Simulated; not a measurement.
# Ga2SbN: under pressure, part 2 of 4

The task, for Ga2SbN: follow cell and modes under pressure.

DFT PBEsol, scalar-relativistic, plane waves, PAW. The steps go on from the part before. The cell was made up by rule, so the compound may not exist in this form.

## 3. Relaxing again at 5 GPa, on a finer mesh

At a set pressure the run lowers the enthalpy E + PV, so the energy alone may rise along the way.

File input.yaml:

```yaml
crystal:
  lattice:
    - [1.5494251734, 0.8945610409, 8.2037444213]
    - [-1.5494251734, 0.8945610409, 8.2037444213]
    - [0.0, -1.7891220819, 8.2037444213]
  atoms:
    - { symbol: Ga, position: [0.0448433295, 0.0448433295, 0.0448433295] }
    - { symbol: Ga, position: [0.4855964886, 0.4855964886, 0.4855964886] }
    - { symbol: Sb, position: [0.5945153309, 0.5945153309, 0.5945153309] }
    - { symbol: "N", position: [0.1250448511, 0.1250448511, 0.1250448511] }
basis:
  ecutwfc: 420
kpoints:
  mp_grid: { grid: [18, 18, 18] }
hamiltonian:
  xc: pbesol
scf:
  occupations: { method: fermi_dirac, width: 0.15 }
output:
  forces: true
  stress: true
  eigenvalues: true
relax:
  adjacent_minimum: "off"
  f_tol: 0.001
  max_steps: 60
  cell: { stress_tol: 0.02, p_target: 5.0 }
```

Started as:

```bash
> dft run input.yaml --threads 2 --pin off --max-ram 6144MiB --backend cpu --events-out ev --progress --plain --runs-dir out
```

The log of the run:

```text
Warning: RAYON_NUM_THREADS=2 ignored (pool sized by the plan → 2); use --threads N
basis.fft_grid_basis auto: the FFT boxes are laid along the combinations [[1, 0, -1], [0, 1, -1], [0, 0, 1]] of the cell's own vectors, 3.099, 3.099 and 8.397 Å long. The dense box has 24×24×60 points. Along the cell's own vectors, as sized, it would have 60×60×60, 6.25 times as many. Of the 6 symmetry operations that the crystal satisfies within crystal.symmetry.tolerance (time reversal apart; of a slab, those that keep its plane) the dense box along the cell's own vectors carries 6, and the one as laid loses 4 of those. basis.fft_grid_basis: typed keeps the cell's own vectors: state it where this run's energies or levels are differenced outside the engine with another run's, or held beside a run that keeps those vectors.
band count auto-derived: 29 (N_el = 46.0; filled up to band 23; 28 by the electrons, moments and atoms)
Engine: dft, x86_64-unknown-linux-gnu
Pseudopotentials: kind: paw
Pseudopotential: Ga, paw, valence charge 13, recommended cutoff 420 eV (normal), Ga.paw
Pseudopotential: Sb, paw, valence charge 15, recommended cutoff 420 eV (normal), Sb.paw
Pseudopotential: N, paw, valence charge 5, recommended cutoff 420 eV (normal), N.paw
Functional definition: PBEsol
  exchange = pbesol_x
  correlation = pbesol_c
Crystal: 4 atoms, lattice volume = 68.225 Å³
Basis set: ecut = 420 eV, 1311 PW (Γ), FFT grids on a1−a3, a2−a3, a3, exchange–correlation on 48×48×120 points (8 copies of the dense FFT grid, shifted against one another)
Bands: 29, of which v1, the nominal top of the filled ones, is band 23 counted from 1 (22 counted from 0)
Symmetry: 6 space group operations
Space group: R3m (ITA 160), of the structure as read, at distance tolerance 4.1e-5 Å
k-points: 580 of 5832 (time reversal used)
Non-local potential: Ga, projectors of the file, l = 0: 2, l = 1: 2, l = 2: 3, l = 3: 1
Non-local potential: Sb, projectors of the file, l = 0: 2, l = 1: 2, l = 2: 2, l = 3: 2
Non-local potential: N, projectors of the file, l = 0: 2, l = 1: 2, l = 2: 1
PAW form: soft (Blöchl's): semilocal exchange-correlation on the pseudo side does not see the compensation charge
PAW frozen core: Ga, regenerated for the run's functional, and the local potential with it (the file was generated under x = pbe(κ = 0.804, μ = 0.2195149727645171), c = pbe(β = 0.06672455060314922))
PAW frozen core: Sb, regenerated for the run's functional, and the local potential with it (the file was generated under x = pbe(κ = 0.804, μ = 0.2195149727645171), c = pbe(β = 0.06672455060314922))
PAW frozen core: N, regenerated for the run's functional, and the local potential with it (the file was generated under x = pbe(κ = 0.804, μ = 0.2195149727645171), c = pbe(β = 0.06672455060314922))
PAW one-centre angular grid: Ga, 590 points (default); XC on 64 Gauss nodes
PAW one-centre angular grid: Sb, 590 points (default); XC on 64 Gauss nodes
PAW one-centre angular grid: N, 110 points (default); XC on 64 Gauss nodes
Initial density: superposition of atomic densities (neutral atoms: chi_scale 0, normalization atom), corrected by the library's trained network
Initial wavefunctions: pseudopotential atomic-orbital guess
Functional: x = pbesol(κ = 0.804, μ = 0.12345679012345678), c = pbesol(β = 0.046)
SCF iter   1: F=—  HF=-14273.259892 eV  |F-HF|=—  |Δ(HF+E_count)|=         —  Δρ=7.35e-3  dr2=6.75e-2  ethr=1.77e-3  ⟨swp⟩=5.9  Hψ=77167  notcnv=0
preconditioner: auto → Kerker (q_TF=auto, 2.555 Å⁻¹)  [metal: Δε(μ)=0.009 eV  Ē_g=19.097 eV  σ=0.150 eV  W_gap=0.01  n_scr=24 (ndim 8)  ℏωp=30.5 eV  f_vac=0.000  D(μ)=0.94/eV (n_scr^D=4)]
SCF iter   2: F=—  HF=-14273.249441 eV  |F-HF|=—  |Δ(HF+E_count)|=   1.05e-2  Δρ=3.24e-3  dr2=3.63e-2  ethr=1.47e-4  ⟨swp⟩=1.0  Hψ=21485  notcnv=0
SCF iter   3: F=—  HF=-14273.244417 eV  |F-HF|=—  |Δ(HF+E_count)|=   5.02e-3  Δρ=1.60e-3  dr2=1.18e-2  ethr=7.89e-5  ⟨swp⟩=1.0  Hψ=16640  notcnv=0
SCF iter   4: F=—  HF=-14273.242269 eV  |F-HF|=—  |Δ(HF+E_count)|=   2.15e-3  Δρ=9.44e-4  dr2=1.56e-3  ethr=2.56e-5  ⟨swp⟩=2.9  Hψ=27137  notcnv=0
SCF iter   5: F=—  HF=-14273.241892 eV  |F-HF|=—  |Δ(HF+E_count)|=   3.78e-4  Δρ=4.23e-4  dr2=4.83e-4  ethr=3.40e-6  ⟨swp⟩=2.0  Hψ=26587  notcnv=0
SCF iter   6: F=—  HF=-14273.241748 eV  |F-HF|=—  |Δ(HF+E_count)|=   1.44e-4  Δρ=1.70e-4  dr2=9.11e-5  ethr=1.05e-6  ⟨swp⟩=2.0  Hψ=25407  notcnv=0
SCF iter   7: F=—  HF=-14273.241723 eV  |F-HF|=—  |Δ(HF+E_count)|=   2.49e-5  Δρ=6.84e-5  dr2=5.73e-6  ethr=1.98e-7  ⟨swp⟩=2.5  Hψ=23538  notcnv=0  defer=38
SCF iter   8: F=—  HF=-14273.241722 eV  |F-HF|=—  |Δ(HF+E_count)|=   7.66e-7  Δρ=1.54e-5  dr2=2.80e-7  ethr=1.25e-8  ⟨swp⟩=2.0  Hψ=18718  notcnv=0  defer=42
SCF iter   9: F=-14273.241722 eV  HF=-14273.241722 eV  |F-HF|=1.99e-8  |Δ(HF+E_count)|=   9.44e-9  Δρ=4.74e-6  dr2=2.64e-8  ethr=2.17e-10  ⟨swp⟩=6.8  Hψ=71766  notcnv=0
SCF 1 converged in 9 iterations: F = -14273.241722 eV  dr2 = 2.64e-8
relax step   1: F+E_penalty+E_count = -14273.24172229 eV  Δ(F+E_penalty+E_count) = +0.000e0 eV  max|allowed force component| = 1.036e-2 eV/Å  Δτ_max = 0.0000 Å  P = +4.909 GPa  Ω = 68.225 Å³  (9 SCF iters, dr2 threshold 1.00e-7 eV, accepted)
Crystal: 4 atoms, lattice volume = 68.072 Å³
Initial density: handed on by an earlier stage of this run
Initial wavefunctions: those handed on with the density
iter 1 solved again at ethr=1.08e-7 eV; its pass at ethr=3.10e-3 eV (dr2=4.96e-5 eV) is discarded
SCF iter   1: F=—  HF=-14273.237149 eV  |F-HF|=—  |Δ(HF+E_count)|=         —  Δρ=3.19e-4  dr2=4.94e-5  ethr=1.08e-7  ⟨swp⟩=2.5  Hψ=81222  notcnv=0
preconditioner: auto → Kerker (q_TF=auto, 2.556 Å⁻¹)  [metal: Δε(μ)=0.007 eV  Ē_g=19.137 eV  σ=0.150 eV  W_gap=0.01  n_scr=18 (ndim 8)  ℏωp=30.5 eV  f_vac=0.000  D(μ)=0.98/eV (n_scr^D=4)]
SCF iter   2: F=—  HF=-14273.237133 eV  |F-HF|=—  |Δ(HF+E_count)|=   1.57e-5  Δρ=1.79e-4  dr2=2.25e-5  ethr=1.07e-7  ⟨swp⟩=1.0  Hψ=16820  notcnv=0
SCF iter   3: F=—  HF=-14273.237127 eV  |F-HF|=—  |Δ(HF+E_count)|=   6.11e-6  Δρ=3.53e-5  dr2=2.73e-6  ethr=4.90e-8  ⟨swp⟩=2.5  Hψ=29084  notcnv=0
SCF iter   4: F=—  HF=-14273.237126 eV  |F-HF|=—  |Δ(HF+E_count)|=   4.37e-7  Δρ=2.22e-5  dr2=9.61e-7  ethr=5.94e-9  ⟨swp⟩=2.0  Hψ=26417  notcnv=0
SCF iter   5: F=—  HF=-14273.237126 eV  |F-HF|=—  |Δ(HF+E_count)|=   2.14e-7  Δρ=8.33e-6  dr2=2.20e-7  ethr=2.09e-9  ⟨swp⟩=2.0  Hψ=23303  notcnv=0
SCF iter   6: F=—  HF=-14273.237126 eV  |F-HF|=—  |Δ(HF+E_count)|=   3.51e-8  Δρ=5.15e-6  dr2=5.34e-8  ethr=4.78e-10  ⟨swp⟩=2.0  Hψ=25292  notcnv=0
SCF iter   7: F=-14273.237126 eV  HF=-14273.237126 eV  |F-HF|=6.78e-9  |Δ(HF+E_count)|=   9.13e-9  Δρ=1.71e-6  dr2=8.20e-9  ethr=1.01e-10  ⟨swp⟩=4.0  Hψ=50842  notcnv=0
SCF 2 converged in 7 iterations: F = -14273.237126 eV  dr2 = 8.20e-9
relax step   2: F+E_penalty+E_count = -14273.23712599 eV  Δ(F+E_penalty+E_count) = +4.596e-3 eV  max|allowed force component| = 1.175e-2 eV/Å  Δτ_max = 0.0053 Å  P = +5.044 GPa  Ω = 68.072 Å³  energy of the carried Pulay correction = +1.867e-4 eV  (7 SCF iters, dr2 threshold 4.63e-8 eV, rejected (line search))
Crystal: 4 atoms, lattice volume = 68.147 Å³
iter 1 solved again at ethr=3.68e-8 eV; its pass at ethr=3.10e-3 eV (dr2=1.69e-5 eV) is discarded
SCF iter   1: F=—  HF=-14273.239443 eV  |F-HF|=—  |Δ(HF+E_count)|=         —  Δρ=1.79e-4  dr2=1.68e-5  ethr=3.68e-8  ⟨swp⟩=2.5  Hψ=80675  notcnv=0
preconditioner: auto → Kerker (q_TF=auto, 2.555 Å⁻¹)  [metal: Δε(μ)=0.011 eV  Ē_g=19.135 eV  σ=0.150 eV  W_gap=0.02  n_scr=24 (ndim 8)  ℏωp=30.5 eV  f_vac=0.000  D(μ)=0.98/eV (n_scr^D=4)]
SCF iter   2: F=—  HF=-14273.239433 eV  |F-HF|=—  |Δ(HF+E_count)|=   1.03e-5  Δρ=1.01e-4  dr2=7.87e-6  ethr=3.65e-8  ⟨swp⟩=1.0  Hψ=16820  notcnv=0
SCF iter   3: F=—  HF=-14273.239432 eV  |F-HF|=—  |Δ(HF+E_count)|=   7.82e-7  Δρ=1.95e-5  dr2=7.95e-7  ethr=1.71e-8  ⟨swp⟩=2.5  Hψ=27240  notcnv=0
SCF iter   4: F=—  HF=-14273.239431 eV  |F-HF|=—  |Δ(HF+E_count)|=   5.93e-7  Δρ=1.41e-5  dr2=3.09e-7  ethr=1.73e-9  ⟨swp⟩=2.0  Hψ=25607  notcnv=0
SCF iter   5: F=—  HF=-14273.239431 eV  |F-HF|=—  |Δ(HF+E_count)|=   9.82e-8  Δρ=4.16e-6  dr2=5.53e-8  ethr=6.72e-10  ⟨swp⟩=2.0  Hψ=24459  notcnv=0
SCF iter   6: F=—  HF=-14273.239431 eV  |F-HF|=—  |Δ(HF+E_count)|=   4.63e-9  Δρ=2.50e-6  dr2=1.01e-8  ethr=1.20e-10  ⟨swp⟩=1.8  Hψ=17668  notcnv=0
SCF iter   7: F=—  HF=-14273.239431 eV  |F-HF|=—  |Δ(HF+E_count)|=   2.05e-9  Δρ=1.14e-6  dr2=2.76e-9  ethr=2.19e-11  ⟨swp⟩=2.0  Hψ=22569  notcnv=0
SCF iter   8: F=—  HF=-14273.239431 eV  |F-HF|=—  |Δ(HF+E_count)|=  4.35e-10  Δρ=4.60e-7  dr2=3.43e-10  ethr=5.99e-12  ⟨swp⟩=2.0  Hψ=19272  notcnv=0
SCF iter   9: F=—  HF=-14273.239431 eV  |F-HF|=—  |Δ(HF+E_count)|=  8.00e-11  Δρ=1.62e-7  dr2=3.50e-11  ethr=1.00e-12  ⟨swp⟩=2.3  Hψ=23956  notcnv=0
SCF iter  10: F=—  HF=-14273.239431 eV  |F-HF|=—  |Δ(HF+E_count)|=  1.82e-12  Δρ=1.18e-7  dr2=1.19e-11  ethr=1.00e-12  ⟨swp⟩=2.0  Hψ=18690  notcnv=0
SCF iter  11: F=-14273.239431 eV  HF=-14273.239431 eV  |F-HF|=0.00e0  |Δ(HF+E_count)|=  1.46e-11  Δρ=4.23e-8  dr2=2.27e-12  ethr=1.00e-12  ⟨swp⟩=5.7  Hψ=68394  notcnv=0
SCF 3 converged in 11 iterations: F = -14273.239431 eV  dr2 = 2.27e-12
relax step   3: F+E_penalty+E_count = -14273.23943125 eV  Δ(F+E_penalty+E_count) = +2.291e-3 eV  max|allowed force component| = 4.718e-3 eV/Å  Δτ_max = 0.0023 Å  P = +4.987 GPa  Ω = 68.147 Å³  energy of the carried Pulay correction = +9.465e-5 eV  (11 SCF iters, accepted)
Crystal: 4 atoms, lattice volume = 68.152 Å³
iter 1 solved again at ethr=3.12e-8 eV; its pass at ethr=3.10e-3 eV (dr2=1.43e-5 eV) is discarded
SCF iter   1: F=—  HF=-14273.239560 eV  |F-HF|=—  |Δ(HF+E_count)|=         —  Δρ=1.15e-4  dr2=1.45e-5  ethr=3.12e-8  ⟨swp⟩=1.4  Hψ=65891  notcnv=0
SCF iter   2: F=—  HF=-14273.239551 eV  |F-HF|=—  |Δ(HF+E_count)|=   9.55e-6  Δρ=5.90e-5  dr2=6.43e-6  ethr=3.12e-8  ⟨swp⟩=1.0  Hψ=16820  notcnv=0
SCF iter   3: F=—  HF=-14273.239550 eV  |F-HF|=—  |Δ(HF+E_count)|=   1.16e-6  Δρ=1.86e-5  dr2=1.03e-6  ethr=1.40e-8  ⟨swp⟩=1.0  Hψ=16823  notcnv=0
SCF iter   4: F=—  HF=-14273.239551 eV  |F-HF|=—  |Δ(HF+E_count)|=   1.70e-6  Δρ=9.23e-6  dr2=2.14e-7  ethr=2.24e-9  ⟨swp⟩=2.0  Hψ=26363  notcnv=0
SCF iter   5: F=—  HF=-14273.239551 eV  |F-HF|=—  |Δ(HF+E_count)|=   4.55e-8  Δρ=4.72e-6  dr2=7.72e-8  ethr=4.64e-10  ⟨swp⟩=2.0  Hψ=23000  notcnv=0
SCF iter   6: F=—  HF=-14273.239551 eV  |F-HF|=—  |Δ(HF+E_count)|=   1.62e-8  Δρ=2.50e-6  dr2=1.88e-8  ethr=1.68e-10  ⟨swp⟩=2.0  Hψ=25236  notcnv=0
SCF iter   7: F=—  HF=-14273.239551 eV  |F-HF|=—  |Δ(HF+E_count)|=   2.76e-9  Δρ=6.09e-7  dr2=1.63e-9  ethr=4.09e-11  ⟨swp⟩=2.0  Hψ=18360  notcnv=0
SCF iter   8: F=-14273.239551 eV  HF=-14273.239551 eV  |F-HF|=9.28e-11  |Δ(HF+E_count)|=  1.33e-10  Δρ=2.39e-7  dr2=1.14e-10  ethr=3.02e-12  ⟨swp⟩=4.0  Hψ=51364  notcnv=0
SCF 4 converged in 8 iterations: F = -14273.239551 eV  dr2 = 1.14e-10
relax step   4: F+E_penalty+E_count = -14273.23955141 eV  Δ(F+E_penalty+E_count) = -1.202e-4 eV  max|allowed force component| = 1.520e-2 eV/Å  Δτ_max = 0.0011 Å  P = +4.998 GPa  Ω = 68.152 Å³  energy of the carried Pulay correction = +8.945e-5 eV  (8 SCF iters, dr2 threshold 1.39e-9 eV, rejected (line search))
Crystal: 4 atoms, lattice volume = 68.144 Å³
iter 1 solved again at ethr=1.74e-8 eV; its pass at ethr=3.10e-3 eV (dr2=7.99e-6 eV) is discarded
SCF iter   1: F=—  HF=-14273.239349 eV  |F-HF|=—  |Δ(HF+E_count)|=         —  Δρ=8.90e-5  dr2=8.11e-6  ethr=1.74e-8  ⟨swp⟩=1.6  Hψ=66527  notcnv=0
preconditioner: auto → Kerker (q_TF=auto, 2.555 Å⁻¹)  [metal: Δε(μ)=0.011 eV  Ē_g=19.135 eV  σ=0.150 eV  W_gap=0.02  n_scr=18 (ndim 8)  ℏωp=30.5 eV  f_vac=0.000  D(μ)=0.98/eV (n_scr^D=4)]
SCF iter   2: F=—  HF=-14273.239340 eV  |F-HF|=—  |Δ(HF+E_count)|=   8.81e-6  Δρ=4.69e-5  dr2=3.73e-6  ethr=1.74e-8  ⟨swp⟩=1.0  Hψ=16820  notcnv=0
SCF iter   3: F=—  HF=-14273.239340 eV  |F-HF|=—  |Δ(HF+E_count)|=   4.16e-7  Δρ=1.33e-5  dr2=4.97e-7  ethr=8.12e-9  ⟨swp⟩=1.5  Hψ=21642  notcnv=0
SCF iter   4: F=—  HF=-14273.239340 eV  |F-HF|=—  |Δ(HF+E_count)|=   6.88e-8  Δρ=6.93e-6  dr2=1.38e-7  ethr=1.08e-9  ⟨swp⟩=2.0  Hψ=26024  notcnv=0
SCF iter   5: F=—  HF=-14273.239340 eV  |F-HF|=—  |Δ(HF+E_count)|=   3.50e-8  Δρ=3.00e-6  dr2=4.06e-8  ethr=3.01e-10  ⟨swp⟩=2.0  Hψ=24095  notcnv=0
SCF iter   6: F=—  HF=-14273.239340 eV  |F-HF|=—  |Δ(HF+E_count)|=   6.40e-9  Δρ=1.97e-6  dr2=1.00e-8  ethr=8.82e-11  ⟨swp⟩=2.0  Hψ=25295  notcnv=0
SCF iter   7: F=—  HF=-14273.239340 eV  |F-HF|=—  |Δ(HF+E_count)|=   1.50e-9  Δρ=4.65e-7  dr2=7.98e-10  ethr=2.18e-11  ⟨swp⟩=2.7  Hψ=25904  notcnv=0
SCF iter   8: F=—  HF=-14273.239340 eV  |F-HF|=—  |Δ(HF+E_count)|=  5.82e-11  Δρ=1.72e-7  dr2=6.97e-11  ethr=1.74e-12  ⟨swp⟩=1.8  Hψ=17318  notcnv=0
SCF iter   9: F=—  HF=-14273.239340 eV  |F-HF|=—  |Δ(HF+E_count)|=  1.09e-11  Δρ=7.71e-8  dr2=7.82e-12  ethr=1.00e-12  ⟨swp⟩=1.0  Hψ=16820  notcnv=0
SCF iter  10: F=-14273.239340 eV  HF=-14273.239340 eV  |F-HF|=9.09e-12  |Δ(HF+E_count)|=    0.00e0  Δρ=5.44e-8  dr2=2.07e-12  ethr=1.00e-12  ⟨swp⟩=5.8  Hψ=70807  notcnv=0
SCF 5 converged in 10 iterations: F = -14273.239340 eV  dr2 = 2.07e-12
relax step   5: F+E_penalty+E_count = -14273.23934005 eV  Δ(F+E_penalty+E_count) = +9.120e-5 eV  max|allowed force component| = 6.675e-4 eV/Å  Δτ_max = 0.0002 Å  P = +5.000 GPa  Ω = 68.144 Å³  energy of the carried Pulay correction = +9.841e-5 eV  (10 SCF iters, accepted)
Initial wavefunctions: pseudopotential atomic-orbital guess (no wavefunctions were taken with the density)
iter 1 solved again at ethr=1.41e-7 eV; its pass at ethr=3.10e-3 eV (dr2=6.51e-5 eV) is discarded
SCF iter   1: F=—  HF=-14273.239257 eV  |F-HF|=—  |Δ(HF+E_count)|=         —  Δρ=4.00e-6  dr2=3.80e-9  ethr=1.41e-7  ⟨swp⟩=2.8  Hψ=114097  notcnv=0
eigensolver tolerance schedule: the retry pair's looser diagonalisation over-reported the residual by 17114.85 of it (diagonalisation noise at 3.56 of the residual, at the tolerance the schedule requests for it); recorded, not acted on — ethr = c·dr2/N_el stays at c = 1.0e-1
SCF iter   2: F=—  HF=-14273.239250 eV  |F-HF|=—  |Δ(HF+E_count)|=   6.56e-6  Δρ=2.35e-6  dr2=1.10e-9  ethr=8.26e-12  ⟨swp⟩=3.3  Hψ=43537  notcnv=0
SCF iter   3: F=—  HF=-14273.239250 eV  |F-HF|=—  |Δ(HF+E_count)|=  3.57e-10  Δρ=1.18e-6  dr2=3.02e-10  ethr=2.39e-12  ⟨swp⟩=1.1  Hψ=17661  notcnv=0
SCF iter   4: F=—  HF=-14273.239250 eV  |F-HF|=—  |Δ(HF+E_count)|=  7.64e-11  Δρ=1.88e-7  dr2=2.26e-11  ethr=1.00e-12  ⟨swp⟩=2.8  Hψ=28252  notcnv=0
SCF iter   5: F=-14273.239250 eV  HF=-14273.239250 eV  |F-HF|=0.00e0  |Δ(HF+E_count)|=  2.55e-11  Δρ=6.32e-8  dr2=3.45e-12  ethr=1.00e-12  ⟨swp⟩=6.2  Hψ=74527  notcnv=0
SCF 6 converged in 5 iterations: F = -14273.239250 eV  dr2 = 3.45e-12
relax step   6: F+E_penalty+E_count = -14273.23925047 eV  Δ(F+E_penalty+E_count) = +8.958e-5 eV  max|allowed force component| = 6.789e-4 eV/Å  Δτ_max = 0.0000 Å  P = +4.998 GPa  Ω = 68.144 Å³  stress off target by 5.94e-3 GPa  SCF on the basis re-selected at this cell (its energy is not comparable with the rows above)  (5 SCF iters)
basis re-selected at this cell: Δ(F+E_penalty+E_count) = +8.958e-5 eV, ΔP = -0.002 GPa vs the last step (what re-selecting the basis moved, of the pressure what is left beyond the Pulay correction that the steps carried, after the strain that the cell walked since its last selection, with what the two solves' SCF thresholds leave and, on support functions, any second-order correction that the steps lacked; it is no measure of the basis error at this ecutwfc). This SCF's stress stands 5.94e-3 GPa from its target on what of the cell is left free (relax.cell.stress_tol is 2.00e-2 GPa) and its largest allowed force component is 6.79e-4 eV/Å (relax.f_tol is 1.00e-3 eV/Å): within both
SCF converged after 5 iterations
Free energy (F): -14273.239250 eV
Harris-Foulkes:  -14273.239250 eV  (|F-HF|=0.00e0)
Internal energy: -14273.163995 eV  (E = F + TS)
E sigma→0 (E₀):  -14273.201623 eV
Entropy (-TS):   -0.075256 eV (-18.814 meV/atom)
Fermi energy:    10.590009 eV
--- Per-component energies (eV) ---
  E_band       = -184.454265
  E_kinetic    = 571.649008
  E_local      = -5423.183701  (includes V_loc(G=0)·N_el)
  E_nonlocal   = 1263.114250
  E_hartree    = 2514.891543
  E_xc         = -335.274278
  E_vxc        = -290.382473  (∫ρ·V_xc dr)
  E_paw        = -8521.077312  (= ΣΔE_a)
  E_vpaw       = -1335.434393  (= ΣTr[D̂ρ^β])
  E_aug_tail   = -0.000156  (compensation charges beyond the density's cutoff)
  E_ewald      = -4345.369260
  E_core_change = 2.085911  (= ΣΔE_core)
  E_smearing   = -0.075256  (= −TS)
  E_closure    = 0.000000  (closes the sum)
  Σ components = -14273.239250   (vs F -14273.239250, Δ=0.00e0)
--- Forces (eV/Å), atoms counted from 1 ---
  atom   1  Ga    -0.00000000     0.00000000    -0.00051456
  atom   2  Ga     0.00000000     0.00000000     0.00008816
  atom   3  Sb     0.00000000     0.00000000    -0.00025291
  atom   4  N      0.00000000    -0.00000000     0.00067873
  max |Σ_I F_I| component: 5.66e-7 eV/Å
--- Stress (GPa, compression-positive) ---
        4.999764      -0.000000      -0.000000
       -0.000000       4.999764       0.000000
       -0.000000       0.000000       4.994061
  P = ⅓ Tr σ = 4.9979 GPa (49.979 kbar)
--- Band table (eV; the first three rows and the last of 580) ---
  k-point 0: bands = ["-18.4366", "-18.4366", "-18.3398", "-18.2449", "-18.2449", "-6.2119", "-4.0066", "-3.9656", "-3.9656", "-3.9179", "-3.9179", "-3.7528", "-3.7528", "-3.6662", "-3.6662", "-3.5653", "-1.8019", "1.7820", "6.4028", "6.8716", "9.1485", "9.1485", "13.6771", "14.9901", "17.4050", "17.4050", "18.5483", "20.3849", "20.3849"]
  k-point 1: bands = ["-18.4372", "-18.4317", "-18.3368", "-18.2473", "-18.2455", "-6.1875", "-4.0026", "-3.9621", "-3.9600", "-3.9192", "-3.9133", "-3.7580", "-3.7530", "-3.6721", "-3.6660", "-3.5442", "-1.7372", "1.8429", "6.3980", "6.9510", "8.9419", "9.0941", "13.8195", "14.9984", "16.7470", "17.1767", "18.6086", "19.8931", "20.3159"]
  k-point 2: bands = ["-18.4395", "-18.4176", "-18.3277", "-18.2540", "-18.2471", "-6.1185", "-3.9915", "-3.9507", "-3.9443", "-3.9226", "-3.8998", "-3.7716", "-3.7531", "-3.6852", "-3.6650", "-3.4841", "-1.5437", "2.0251", "6.3933", "7.1353", "8.4594", "8.9412", "14.0780", "14.9497", "15.4094", "16.6203", "18.5509", "19.0219", "19.6783"]
  k-point 579: bands = ["-18.4366", "-18.4366", "-18.3398", "-18.2450", "-18.2450", "-6.2079", "-3.9940", "-3.9656", "-3.9656", "-3.9179", "-3.9179", "-3.7528", "-3.7528", "-3.6663", "-3.6663", "-3.5782", "-1.8970", "2.6349", "4.0051", "9.1484", "9.1484", "9.9039", "11.4187", "16.0935", "17.3735", "17.3735", "17.8210", "20.6309", "20.6309"]
--- Relaxed structure (5 steps of the walk, 3 accepted, 1 SCFs on fresh bases) ---
  F+E_penalty+E_count = -14273.23925047 eV   max|allowed force component| = 6.789e-4 eV/Å   (the final SCF, on the basis selected at the relaxed cell)
  cell:  # Å, volume = 68.1443 Å³
    - [1.5487501373264494, 0.8941713086762353, 8.201171855726649]
    - [-1.5487501373264494, 0.8941713086762353, 8.201171855726649]
    - [5.769196226083012e-20, -1.7883426174024541, 8.2011718557212]
  atoms:
    - { symbol: Ga, position: [0.044781186921382735, 0.044781186921382735, 0.04478118692138273] }
    - { symbol: Ga, position: [0.4855976302676643, 0.4855976302676643, 0.4855976302676643] }
    - { symbol: Sb, position: [0.594601471263478, 0.594601471263478, 0.594601471263478] }
    - { symbol: N, position: [0.125019711647475, 0.125019711647475, 0.125019711647475] }
```

Wall time 5.9 min (2 threads of AMD EPYC 7R43 (Zen 3), shared host); peak memory 1.2 GiB.

Step by step:

```
step  energy from step 1 (eV/cell)  largest force component (eV/Å)  pressure (GPa)  volume (Å³)
   1                        0.0000                          0.0104            4.91        68.23
   2                        0.0046                          0.0117            5.04        68.07
   3                        0.0023                          0.0047            4.99        68.15
   4                        0.0022                          0.0152            5.00        68.15
   5                        0.0024                          0.0007            5.00        68.14
   6                        0.0025                          0.0007            5.00        68.14
```

Step 1 is the start. Step 6 repeats the geometry before it on a plane-wave basis chosen anew for that cell, so its energy need not be comparable with the rows above. Steps 2, 4 were tried and not accepted.

Lengths and angles in the start's conventional setting:

«Before» is this run's own start.

|  | before | after | change |
| --- | --- | --- | --- |
| a (Å) | 3.099 | 3.098 | 0.0 % |
| b (Å) | 3.099 | 3.098 | 0.0 % |
| c (Å) | 24.611 | 24.604 | 0.0 % |
| volume (Å³/atom) | 17.06 | 17.04 | -0.1 % |
| shortest distance (Å) | 1.910 | 1.910 | 0.0 % |
| space group (0.01 Å) | R3m | R3m | same |

Forces and stress were held to the start's 6 operations: a distortion of lower symmetry was not tested.

[end of part 2 of 4]
